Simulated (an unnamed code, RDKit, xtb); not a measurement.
# C2H9NOSi2: which of the isomers drawn lies lowest?, part 2 of 3

A sample of isomers of C2H9NOSi2 is drawn. Aim: find which of them has the lowest free energy at 298.15 K, then its properties. The sample is small against all isomers, and the most stable one of this formula need not be in it.

xtb, the unnamed code and PySCF; isolated molecules. The steps go on from the part before.

## Step 5: Relaxing the best candidates

3 candidates are relaxed at r2SCAN-D4/def2-SVP (chosen among the lowest in one piece, one conformer a pattern). The first, c503d:

Contents of input.yaml:

```yaml
crystal:
  periodic: [false, false, false]
  atoms:
    - {symbol: C, position_ang: [1.315763, -2.076810, -0.626477]}
    - {symbol: C, position_ang: [0.871004, -2.174429, -2.090335]}
    - {symbol: "N", position_ang: [-0.542833, -1.901498, -1.860103]}
    - {symbol: O, position_ang: [-1.198602, -0.817120, 0.666183]}
    - {symbol: Si, position_ang: [-1.452796, 0.742258, 1.029609]}
    - {symbol: Si, position_ang: [-0.531829, -2.042858, -0.150356]}
    - {symbol: H, position_ang: [-0.344613, 1.173839, 1.881390]}
    - {symbol: H, position_ang: [-1.515607, 1.532965, -0.197780]}
    - {symbol: H, position_ang: [-2.728623, 0.725775, 1.740791]}
    - {symbol: H, position_ang: [-1.100347, -3.208054, 0.519959]}
    - {symbol: H, position_ang: [1.883176, -1.173751, -0.422994]}
    - {symbol: H, position_ang: [1.897050, -2.929347, -0.292417]}
    - {symbol: H, position_ang: [1.041036, -3.171589, -2.509930]}
    - {symbol: H, position_ang: [1.322473, -1.433607, -2.756504]}
    - {symbol: H, position_ang: [-1.214308, -2.039464, -2.597916]}
basis:
  gaussian:
    orbitals: def2-SVP
relax:
  f_tol: 0.006
hamiltonian:
  xc: r2scan
  dispersion: d4
scf:
  lower_state_search: off
```

Command:

```bash
$ dft run input.yaml --threads 4 --pin off --max-ram 7830MiB --events-out events.jsonl --progress --plain --runs-dir runs
```

Log:

```text
Warning: RAYON_NUM_THREADS=4 ignored (pool sized by the plan → 4); use --threads N
The last accepted step is kept in runs//last_step.txt (removed where the run ends without a failure and the disk answers)
Functional definition: r2SCAN
  name "r2SCAN"
  parameter k0 = 0.174
  parameter k1 = 0.065
  parameter a1 = 4.9479
  exchange = r2scan_x(k0 = k0, k1 = k1, a1 = a1)
  correlation = r2scan_c
these checks for a lower state are left out or cut short: stability, starts, cluster_reference, orbital_swaps, neighbouring_geometries, increment
1545 factors; their error is unknown
mean field evaluation 1: about -21487.9648 eV, gradient 7.9e1 eV
mean field evaluation 2: about -21461.6241 eV, gradient 1.3e2 eV
mean field evaluation 4: about -21500.9518 eV, gradient 8.4e0 eV
mean field evaluation 8: about -21501.1167 eV, gradient 1.8e-1 eV
mean field evaluation 16: about -21501.0080 eV, gradient 3.2e-4 eV
mean field -21501.00795262 eV, -790.1474683523 hartree, gradient 4.3e-6 eV, S^2 0.000000; 0 other end points of the search recorded, 0 dependent functions left out
the calculation of the forces begins
reference -21501.00796558 eV, -790.1474688285 hartree; 32, 32 occupied and 105, 105 virtual orbitals, 1545 factors
relax step   1: F+E_penalty+E_count = -21501.10183484 eV  Δ(F+E_penalty+E_count) = +0.000e0 eV  max|allowed force component| = 1.090e0 eV/Å  Δτ_max = 0.0000 Å  (19 SCF iters, accepted)
these checks for a lower state are left out or cut short: stability, starts, cluster_reference, orbital_swaps, neighbouring_geometries, increment
1545 factors; their error is unknown
mean field -21501.18848495 eV, -790.1541027928 hartree, gradient 2.2e-6 eV, S^2 0.000000; 0 other end points of the search recorded, 0 dependent functions left out
the calculation of the forces begins
reference -21501.18849803 eV, -790.1541032738 hartree; 32, 32 occupied and 105, 105 virtual orbitals, 1545 factors
relax step   2: F+E_penalty+E_count = -21501.28176290 eV  Δ(F+E_penalty+E_count) = -1.799e-1 eV  max|allowed force component| = 5.557e-1 eV/Å  Δτ_max = 0.1083 Å  (20 SCF iters, accepted)
these checks for a lower state are left out or cut short: stability, starts, cluster_reference, orbital_swaps, neighbouring_geometries, increment
1545 factors; their error is unknown
mean field evaluation 32: about -21501.3098 eV, gradient 2.2e0 eV
mean field -21501.21041426 eV, -790.1549086803 hartree, gradient 2.3e-6 eV, S^2 0.000000; 0 other end points of the search recorded, 0 dependent functions left out
the calculation of the forces begins
reference -21501.21042738 eV, -790.1549091623 hartree; 32, 32 occupied and 105, 105 virtual orbitals, 1545 factors
relax step   3: F+E_penalty+E_count = -21501.30348766 eV  Δ(F+E_penalty+E_count) = -2.172e-2 eV  max|allowed force component| = 1.626e-1 eV/Å  Δτ_max = 0.0391 Å  (21 SCF iters, accepted)
[... from here on, the SCF cycles and remarks between the steps are left out ...]
relax step   4: F+E_penalty+E_count = -21501.30579509 eV  Δ(F+E_penalty+E_count) = -2.307e-3 eV  max|allowed force component| = 3.847e-1 eV/Å  Δτ_max = 0.0510 Å  (19 SCF iters, accepted)
relax step   5: F+E_penalty+E_count = -21501.31225329 eV  Δ(F+E_penalty+E_count) = -6.458e-3 eV  max|allowed force component| = 8.622e-2 eV/Å  Δτ_max = 0.0450 Å  (21 SCF iters, accepted)
relax step   6: F+E_penalty+E_count = -21501.31543340 eV  Δ(F+E_penalty+E_count) = -3.180e-3 eV  max|allowed force component| = 1.119e-1 eV/Å  Δτ_max = 0.0808 Å  (20 SCF iters, accepted)
relax step   7: F+E_penalty+E_count = -21501.31519578 eV  Δ(F+E_penalty+E_count) = +2.376e-4 eV  max|allowed force component| = 2.688e-1 eV/Å  Δτ_max = 0.0569 Å  (20 SCF iters, rejected (line search))
relax step   8: F+E_penalty+E_count = -21501.31827847 eV  Δ(F+E_penalty+E_count) = -2.845e-3 eV  max|allowed force component| = 3.845e-2 eV/Å  Δτ_max = 0.0279 Å  (21 SCF iters, accepted)
relax step   9: F+E_penalty+E_count = -21501.32154507 eV  Δ(F+E_penalty+E_count) = -3.267e-3 eV  max|allowed force component| = 6.232e-2 eV/Å  Δτ_max = 0.0976 Å  (20 SCF iters, accepted)
relax step  10: F+E_penalty+E_count = -21501.32144159 eV  Δ(F+E_penalty+E_count) = +1.035e-4 eV  max|allowed force component| = 1.597e-1 eV/Å  Δτ_max = 0.1466 Å  (19 SCF iters, rejected (line search))
relax step  11: F+E_penalty+E_count = -21501.32438500 eV  Δ(F+E_penalty+E_count) = -2.840e-3 eV  max|allowed force component| = 7.195e-2 eV/Å  Δτ_max = 0.0715 Å  (20 SCF iters, accepted)
relax step  12: F+E_penalty+E_count = -21501.32547405 eV  Δ(F+E_penalty+E_count) = -1.089e-3 eV  max|allowed force component| = 7.710e-2 eV/Å  Δτ_max = 0.0727 Å  (20 SCF iters, accepted)
relax step  13: F+E_penalty+E_count = -21501.32722094 eV  Δ(F+E_penalty+E_count) = -1.747e-3 eV  max|allowed force component| = 8.498e-2 eV/Å  Δτ_max = 0.0617 Å  (20 SCF iters, accepted)
relax step  14: F+E_penalty+E_count = -21501.32776577 eV  Δ(F+E_penalty+E_count) = -5.448e-4 eV  max|allowed force component| = 6.764e-2 eV/Å  Δτ_max = 0.0147 Å  (22 SCF iters, accepted)
relax step  15: F+E_penalty+E_count = -21501.32839087 eV  Δ(F+E_penalty+E_count) = -6.251e-4 eV  max|allowed force component| = 3.793e-2 eV/Å  Δτ_max = 0.0190 Å  (21 SCF iters, accepted)
relax step  16: F+E_penalty+E_count = -21501.32870396 eV  Δ(F+E_penalty+E_count) = -3.131e-4 eV  max|allowed force component| = 1.726e-2 eV/Å  Δτ_max = 0.0299 Å  (21 SCF iters, accepted)
relax step  17: F+E_penalty+E_count = -21501.32882627 eV  Δ(F+E_penalty+E_count) = -1.223e-4 eV  max|allowed force component| = 2.059e-2 eV/Å  Δτ_max = 0.0130 Å  (22 SCF iters, accepted)
relax step  18: F+E_penalty+E_count = -21501.32895673 eV  Δ(F+E_penalty+E_count) = -1.305e-4 eV  max|allowed force component| = 1.724e-2 eV/Å  Δτ_max = 0.0167 Å  (22 SCF iters, accepted)
relax step  19: F+E_penalty+E_count = -21501.32913772 eV  Δ(F+E_penalty+E_count) = -1.810e-4 eV  max|allowed force component| = 2.415e-2 eV/Å  Δτ_max = 0.0390 Å  (21 SCF iters, accepted)
relax step  20: F+E_penalty+E_count = -21501.32926973 eV  Δ(F+E_penalty+E_count) = -1.320e-4 eV  max|allowed force component| = 3.229e-2 eV/Å  Δτ_max = 0.0273 Å  (21 SCF iters, accepted)
relax step  21: F+E_penalty+E_count = -21501.32943132 eV  Δ(F+E_penalty+E_count) = -1.616e-4 eV  max|allowed force component| = 6.936e-2 eV/Å  Δτ_max = 0.0738 Å  (20 SCF iters, accepted)
relax step  22: F+E_penalty+E_count = -21501.32976756 eV  Δ(F+E_penalty+E_count) = -3.362e-4 eV  max|allowed force component| = 5.159e-2 eV/Å  Δτ_max = 0.0068 Å  (22 SCF iters, accepted)
relax step  23: F+E_penalty+E_count = -21501.33054030 eV  Δ(F+E_penalty+E_count) = -7.727e-4 eV  max|allowed force component| = 1.744e-2 eV/Å  Δτ_max = 0.0477 Å  (21 SCF iters, accepted)
relax step  24: F+E_penalty+E_count = -21501.33130801 eV  Δ(F+E_penalty+E_count) = -7.677e-4 eV  max|allowed force component| = 6.023e-2 eV/Å  Δτ_max = 0.1161 Å  (20 SCF iters, accepted)
relax step  25: F+E_penalty+E_count = -21501.33177532 eV  Δ(F+E_penalty+E_count) = -4.673e-4 eV  max|allowed force component| = 4.627e-2 eV/Å  Δτ_max = 0.0481 Å  (21 SCF iters, accepted)
relax step  26: F+E_penalty+E_count = -21501.33254701 eV  Δ(F+E_penalty+E_count) = -7.717e-4 eV  max|allowed force component| = 3.384e-2 eV/Å  Δτ_max = 0.0611 Å  (20 SCF iters, accepted)
relax step  27: F+E_penalty+E_count = -21501.33204886 eV  Δ(F+E_penalty+E_count) = +4.982e-4 eV  max|allowed force component| = 1.909e-1 eV/Å  Δτ_max = 0.1777 Å  (18 SCF iters, rejected (line search))
relax step  28: F+E_penalty+E_count = -21501.33389159 eV  Δ(F+E_penalty+E_count) = -1.345e-3 eV  max|allowed force component| = 3.805e-2 eV/Å  Δτ_max = 0.0867 Å  (20 SCF iters, accepted)
relax step  29: F+E_penalty+E_count = -21501.33490763 eV  Δ(F+E_penalty+E_count) = -1.016e-3 eV  max|allowed force component| = 6.234e-2 eV/Å  Δτ_max = 0.0963 Å  (20 SCF iters, accepted)
relax step  30: F+E_penalty+E_count = -21501.33512471 eV  Δ(F+E_penalty+E_count) = -2.171e-4 eV  max|allowed force component| = 1.383e-1 eV/Å  Δτ_max = 0.0963 Å  (20 SCF iters, accepted)
relax step  31: F+E_penalty+E_count = -21501.33623701 eV  Δ(F+E_penalty+E_count) = -1.112e-3 eV  max|allowed force component| = 6.957e-2 eV/Å  Δτ_max = 0.0107 Å  (22 SCF iters, accepted)
relax step  32: F+E_penalty+E_count = -21501.33734991 eV  Δ(F+E_penalty+E_count) = -1.113e-3 eV  max|allowed force component| = 4.100e-2 eV/Å  Δτ_max = 0.0604 Å  (21 SCF iters, accepted)
relax step  33: F+E_penalty+E_count = -21501.33852497 eV  Δ(F+E_penalty+E_count) = -1.175e-3 eV  max|allowed force component| = 3.187e-2 eV/Å  Δτ_max = 0.0858 Å  (20 SCF iters, accepted)
relax step  34: F+E_penalty+E_count = -21501.33676298 eV  Δ(F+E_penalty+E_count) = +1.762e-3 eV  max|allowed force component| = 2.056e-1 eV/Å  Δτ_max = 0.1980 Å  (19 SCF iters, rejected (line search))
relax step  35: F+E_penalty+E_count = -21501.31496278 eV  Δ(F+E_penalty+E_count) = +2.356e-2 eV  max|allowed force component| = 3.210e-1 eV/Å  Δτ_max = 0.0989 Å  (20 SCF iters, rejected (line search))
relax step  36: F+E_penalty+E_count = -21501.33946748 eV  Δ(F+E_penalty+E_count) = -9.425e-4 eV  max|allowed force component| = 1.056e-2 eV/Å  Δτ_max = 0.0482 Å  (21 SCF iters, accepted)
relax step  37: F+E_penalty+E_count = -21501.34047580 eV  Δ(F+E_penalty+E_count) = -1.008e-3 eV  max|allowed force component| = 3.782e-2 eV/Å  Δτ_max = 0.0978 Å  (20 SCF iters, accepted)
relax step  38: F+E_penalty+E_count = -21501.34066924 eV  Δ(F+E_penalty+E_count) = -1.934e-4 eV  max|allowed force component| = 8.747e-2 eV/Å  Δτ_max = 0.0736 Å  (20 SCF iters, accepted)
relax step  39: F+E_penalty+E_count = -21501.34114703 eV  Δ(F+E_penalty+E_count) = -4.778e-4 eV  max|allowed force component| = 4.958e-2 eV/Å  Δτ_max = 0.0066 Å  (22 SCF iters, accepted)
relax step  40: F+E_penalty+E_count = -21501.34159964 eV  Δ(F+E_penalty+E_count) = -4.526e-4 eV  max|allowed force component| = 9.930e-3 eV/Å  Δτ_max = 0.0282 Å  (21 SCF iters, accepted)
relax step  41: F+E_penalty+E_count = -21501.34188917 eV  Δ(F+E_penalty+E_count) = -2.895e-4 eV  max|allowed force component| = 1.112e-2 eV/Å  Δτ_max = 0.0547 Å  (20 SCF iters, accepted)
relax step  42: F+E_penalty+E_count = -21501.34192503 eV  Δ(F+E_penalty+E_count) = -3.587e-5 eV  max|allowed force component| = 3.803e-2 eV/Å  Δτ_max = 0.0879 Å  (20 SCF iters, accepted)
relax step  43: F+E_penalty+E_count = -21501.34206806 eV  Δ(F+E_penalty+E_count) = -1.430e-4 eV  max|allowed force component| = 9.430e-3 eV/Å  Δτ_max = 0.0233 Å  (21 SCF iters, accepted)
relax step  44: F+E_penalty+E_count = -21501.34207898 eV  Δ(F+E_penalty+E_count) = -1.092e-5 eV  max|allowed force component| = 5.949e-3 eV/Å  Δτ_max = 0.0020 Å  (13 SCF iters, accepted)
these checks for a lower state are left out or cut short: stability, starts, cluster_reference, orbital_swaps, neighbouring_geometries, increment
1545 factors; their error is unknown
mean field -21501.24480556 eV, -790.1561725371 hartree, gradient 1.5e-6 eV, S^2 0.000000; 0 other end points of the search recorded, 0 dependent functions left out
the calculation of the forces begins
reference -21501.24481833 eV, -790.1561730066 hartree; 32, 32 occupied and 105, 105 virtual orbitals, 1545 factors
relax step  45: F+E_penalty+E_count = -21501.34208961 eV  Δ(F+E_penalty+E_count) = -1.062e-5 eV  max|allowed force component| = 2.808e-3 eV/Å  Δτ_max = 0.0075 Å  (13 SCF iters, accepted)
Total energy: -21501.34210238 eV, -790.1597481294 hartree
Atom 0 at     1.239632    -2.197872    -0.406719 Å, force     0.000026     0.002808     0.000352 eV/Å
Atom 1 at     0.922492    -1.907519    -1.905575 Å, force    -0.000087    -0.000798     0.000073 eV/Å
Atom 2 at    -0.544381    -1.837662    -1.811778 Å, force    -0.000961    -0.001008     0.000666 eV/Å
Atom 3 at    -1.319305    -1.068557     0.841572 Å, force    -0.001308    -0.000877     0.000194 eV/Å
Atom 4 at    -1.416136     0.592981     0.772463 Å, force     0.001145    -0.001231    -0.000710 eV/Å
Atom 5 at    -0.630776    -2.229905    -0.134732 Å, force     0.000920     0.000566    -0.000722 eV/Å
Atom 6 at    -0.095401     1.189965     0.403059 Å, force     0.002796     0.000763    -0.000196 eV/Å
Atom 7 at    -2.435477     1.024009    -0.229255 Å, force    -0.002521     0.000428    -0.001478 eV/Å
Atom 8 at    -1.814545     1.087871     2.119118 Å, force    -0.000488     0.000559     0.002118 eV/Å
Atom 9 at    -1.300744    -3.489857     0.293136 Å, force     0.000346    -0.000188     0.000459 eV/Å
Atom 10 at     1.783553    -1.382239     0.094126 Å, force     0.000158    -0.001087     0.000043 eV/Å
Atom 11 at     1.789102    -3.136352    -0.239311 Å, force    -0.000796    -0.000302    -0.000459 eV/Å
Atom 12 at     1.278312    -2.722078    -2.565619 Å, force     0.000328     0.000104    -0.000540 eV/Å
Atom 13 at     1.379052    -0.965168    -2.266797 Å, force    -0.000127     0.000044     0.000644 eV/Å
Atom 14 at    -1.134432    -1.751307    -2.630568 Å, force     0.000569     0.000219    -0.000444 eV/Å
Dipole moment:     0.125952    -0.007703    -0.280436 e Å
Checks for a lower state left out: stability, starts, cluster_reference, orbital_swaps, neighbouring_geometries, increment
```

It took 1.7 min on 4 threads of Arm Neoverse V1, shared host; peak memory 0.19 GiB.


After the run. Bond lengths: C1–C2 1.559 Å, C2–N3 1.472 Å, O4–Si5 1.666 Å, C1–Si6 1.890 Å, N3–Si6 1.724 Å, O4–Si6 1.666 Å, Si5–H7 1.496 Å, Si5–H8 1.493 Å, Si5–H9 1.489 Å, Si6–H10 1.490 Å, C1–H11 1.101 Å, C1–H12 1.100 Å, C2–H13 1.107 Å, C2–H14 1.108 Å, N3–H15 1.013 Å. Some angles: C1–C2–N3 98.6°, C2–C1–Si6 86.6°, C2–N3–Si6 95.8°, Si5–O4–Si6 134.0°, C1–Si6–N3 78.9°, C1–Si6–O4 118.8°, N3–Si6–O4 115.6°, C1–C2–H13 111.8°, C1–C2–H14 112.8°, N3–C2–H13 113.2°.

## Step 6: Ranking at r2SCAN-D4/def2-SVP

| label | spin | r2SCAN-D4/def2-SVP (kcal/mol) | r2SCAN-D4/def2-SVP, relaxed (kcal/mol) | time |
| --- | --- | --- | --- | --- |
| c503d | singlet | 0.0 | 0.0 | 1.7 min |
| c351b | singlet | 16.5 | 17.8 | 70 s |
| c742a | singlet | 19.3 | 19.7 | 23 s |

c503d: Bond lengths: C1–C2 1.559 Å, C2–N3 1.472 Å, O4–Si5 1.666 Å, C1–Si6 1.890 Å, N3–Si6 1.724 Å, O4–Si6 1.666 Å, Si5–H7 1.496 Å, Si5–H8 1.493 Å, Si5–H9 1.489 Å, Si6–H10 1.490 Å, C1–H11 1.101 Å, C1–H12 1.100 Å, C2–H13 1.107 Å, C2–H14 1.108 Å, N3–H15 1.013 Å. Some angles: C1–C2–N3 98.6°, C2–C1–Si6 86.6°, C2–N3–Si6 95.8°, Si5–O4–Si6 134.0°, C1–Si6–N3 78.9°, C1–Si6–O4 118.8°, N3–Si6–O4 115.6°, C1–C2–H13 111.8°, C1–C2–H14 112.8°, N3–C2–H13 113.2°.

c351b: Bond lengths: C1–C2 1.345 Å, C2–N3 1.407 Å, N3–Si5 1.767 Å, N3–Si6 1.760 Å, O4–Si6 1.663 Å, C1–H7 1.091 Å, C1–H8 1.095 Å, C2–H9 1.099 Å, Si5–H10 1.492 Å, Si5–H11 1.494 Å, Si5–H12 1.489 Å, Si6–H13 1.483 Å, Si6–H14 1.489 Å, O4–H15 0.965 Å. Some angles: C1–C2–N3 127.0°, C2–N3–Si5 118.8°, C2–N3–Si6 116.9°, Si5–N3–Si6 124.3°, N3–Si6–O4 113.6°, C1–C2–H9 118.7°, N3–C2–H9 114.2°, C2–C1–H7 119.6°, C2–C1–H8 123.1°, N3–Si5–H10 110.8°.

c742a: Bond lengths: C1–C2 1.508 Å, C2–N3 1.387 Å, C2–O4 1.226 Å, N3–Si5 1.799 Å, N3–Si6 1.771 Å, C1–H7 1.101 Å, C1–H8 1.101 Å, C1–H9 1.096 Å, Si5–H10 1.486 Å, Si5–H11 1.486 Å, Si5–H12 1.498 Å, Si6–H13 1.488 Å, Si6–H14 1.491 Å, Si6–H15 1.491 Å. Some angles: C1–C2–N3 119.8°, C1–C2–O4 122.0°, N3–C2–O4 118.2°, C2–N3–Si5 108.8°, C2–N3–Si6 130.2°, Si5–N3–Si6 121.0°, C2–C1–H7 111.1°, C2–C1–H8 111.1°, C2–C1–H9 108.4°, N3–Si5–H10 112.2°.

## Step 7: Harmonic analysis of the finalists

The lowest few in one piece go on as finalists. In this search the thermal terms come from GFN2-xTB at its own nearest minimum. The first, c503d:

Contents of start.xyz:

```xyz
15
c503d
C      1.239632    -2.197872    -0.406719
C      0.922492    -1.907519    -1.905575
N     -0.544381    -1.837662    -1.811778
O     -1.319305    -1.068557     0.841572
Si    -1.416136     0.592981     0.772463
Si    -0.630776    -2.229905    -0.134732
H     -0.095401     1.189965     0.403059
H     -2.435477     1.024009    -0.229255
H     -1.814545     1.087871     2.119118
H     -1.300744    -3.489857     0.293136
H      1.783553    -1.382239     0.094126
H      1.789102    -3.136352    -0.239311
H      1.278312    -2.722078    -2.565619
H      1.379052    -0.965168    -2.266797
H     -1.134432    -1.751307    -2.630568
```

Command:

```bash
$ xtb start.xyz --gfn 2 --ohess tight
```

Log, shortened:

```text
[...]
         ::                     SUMMARY                     ::
         :::::::::::::::::::::::::::::::::::::::::::::::::::::
         :: total energy             -19.423204491363 Eh    ::
         :: gradient norm              0.000262750834 Eh/a0 ::
         :: HOMO-LUMO gap              4.866059097021 eV    ::
         ::.................................................::
         :: SCC energy               -19.628292892825 Eh    ::
         :: -> isotropic ES            0.059577837117 Eh    ::
         :: -> anisotropic ES          0.005088403597 Eh    ::
         :: -> anisotropic XC          0.004120803409 Eh    ::
         :: -> dispersion             -0.010250957859 Eh    ::
         :: repulsion energy           0.205088401461 Eh    ::
         :: add. restraining           0.000000000000 Eh    ::
         :: total charge               0.000000000000 e     ::
         :::::::::::::::::::::::::::::::::::::::::::::::::::::
[...]
          | TOTAL ENERGY              -19.423204491368 Eh   |
          | TOTAL ENTHALPY            -19.306053037435 Eh   |
          | TOTAL FREE ENERGY         -19.350827663063 Eh   |
          | GRADIENT NORM               0.000262829077 Eh/α |
[...]
```

## Step 8: Thermal terms of the finalists

As xtb prints them, at 298.15 K, with its own treatment of low modes:

| label | SMILES | spin | lowest mode (cm⁻¹) | zero-point (kcal/mol) | G − E (kcal/mol) |
| --- | --- | --- | --- | --- | --- |
| c503d | [SiH3]O[Si@@H]1CCN1 | singlet | 10 | 67.2 | 45.4 |
| c351b | C=CN([SiH3])[SiH2]O | singlet | 35 | 64.1 | 42.8 |
| c742a | CC(=O)N([SiH3])[SiH3] | singlet | 73i | 63.6 | 43.2 |

c742a keeps an imaginary mode, so the thermal terms were not taken at a true minimum.

## Step 9: Last filter: a higher level

Single points at CCSD(T)/def2-SVP + MP2/def2-TZVPP - MP2/def2-SVP on the refined geometries decide the order.

c503d, CCSD(T)/def2-SVP:

Contents of input.yaml:

```yaml
crystal:
  periodic: [false, false, false]
  atoms:
    - {symbol: C, position_ang: [1.239632, -2.197872, -0.406719]}
    - {symbol: C, position_ang: [0.922492, -1.907519, -1.905575]}
    - {symbol: N, position_ang: [-0.544381, -1.837662, -1.811778]}
    - {symbol: O, position_ang: [-1.319305, -1.068557, 0.841572]}
    - {symbol: Si, position_ang: [-1.416136, 0.592981, 0.772463]}
    - {symbol: Si, position_ang: [-0.630776, -2.229905, -0.134732]}
    - {symbol: H, position_ang: [-0.095401, 1.189965, 0.403059]}
    - {symbol: H, position_ang: [-2.435477, 1.024009, -0.229255]}
    - {symbol: H, position_ang: [-1.814545, 1.087871, 2.119118]}
    - {symbol: H, position_ang: [-1.300744, -3.489857, 0.293136]}
    - {symbol: H, position_ang: [1.783553, -1.382239, 0.094126]}
    - {symbol: H, position_ang: [1.789102, -3.136352, -0.239311]}
    - {symbol: H, position_ang: [1.278312, -2.722078, -2.565619]}
    - {symbol: H, position_ang: [1.379052, -0.965168, -2.266797]}
    - {symbol: H, position_ang: [-1.134432, -1.751307, -2.630568]}
basis:
  gaussian:
    orbitals: def2-SVP
correlation:
  method: ccsd_t
  frozen_orbitals: {"N": 1, O: 1, H: 0, C: 1, Si: 5}
```

Command:

```bash
$ dft run input.yaml --threads 4 --pin off --max-ram 7830MiB --events-out events.jsonl --progress --plain --runs-dir runs
```

Log, shortened:

```text
Warning: RAYON_NUM_THREADS=4 ignored (pool sized by the plan → 4); use --threads N
Functional definition: HF
  name "HF"
[...]
1361 factors; integrals over basis functions are off by at most 1.3e-3 eV
[...]
mean field -21439.88898901 eV, -787.9013878675 hartree, gradient 2.4e-6 eV, S^2 0.000000; 0 other end points of the search recorded, 0 dependent functions left out
14 core orbitals not correlated: weight in the atoms' cores, before any rotation towards them, 1.000 or more for the frozen orbitals, at most 0.000 for the correlated occupied ones
reference -21439.88898901 eV, -787.9013878675 hartree; 18, 18 occupied and 105, 105 virtual orbitals, 1361 factors
second order -22.35929105 eV of doubles, -0.00000000 eV of singles
cycle   1  -23.35141765 eV  change   -9.9e-1 eV  update   1.1e-1
[...]
cycle   9  -24.13737805 eV  change   -1.2e-5 eV  update   1.7e-5
perturbative correction -0.67943721 eV, -0.0249688570 hartree
Total energy: -21464.70580427 eV, -788.8133890069 hartree
```

Run time: 18 s. Hardware: 4 threads of Arm Neoverse V1, shared host; peak memory 0.97 GiB.

[end of part 2 of 3]
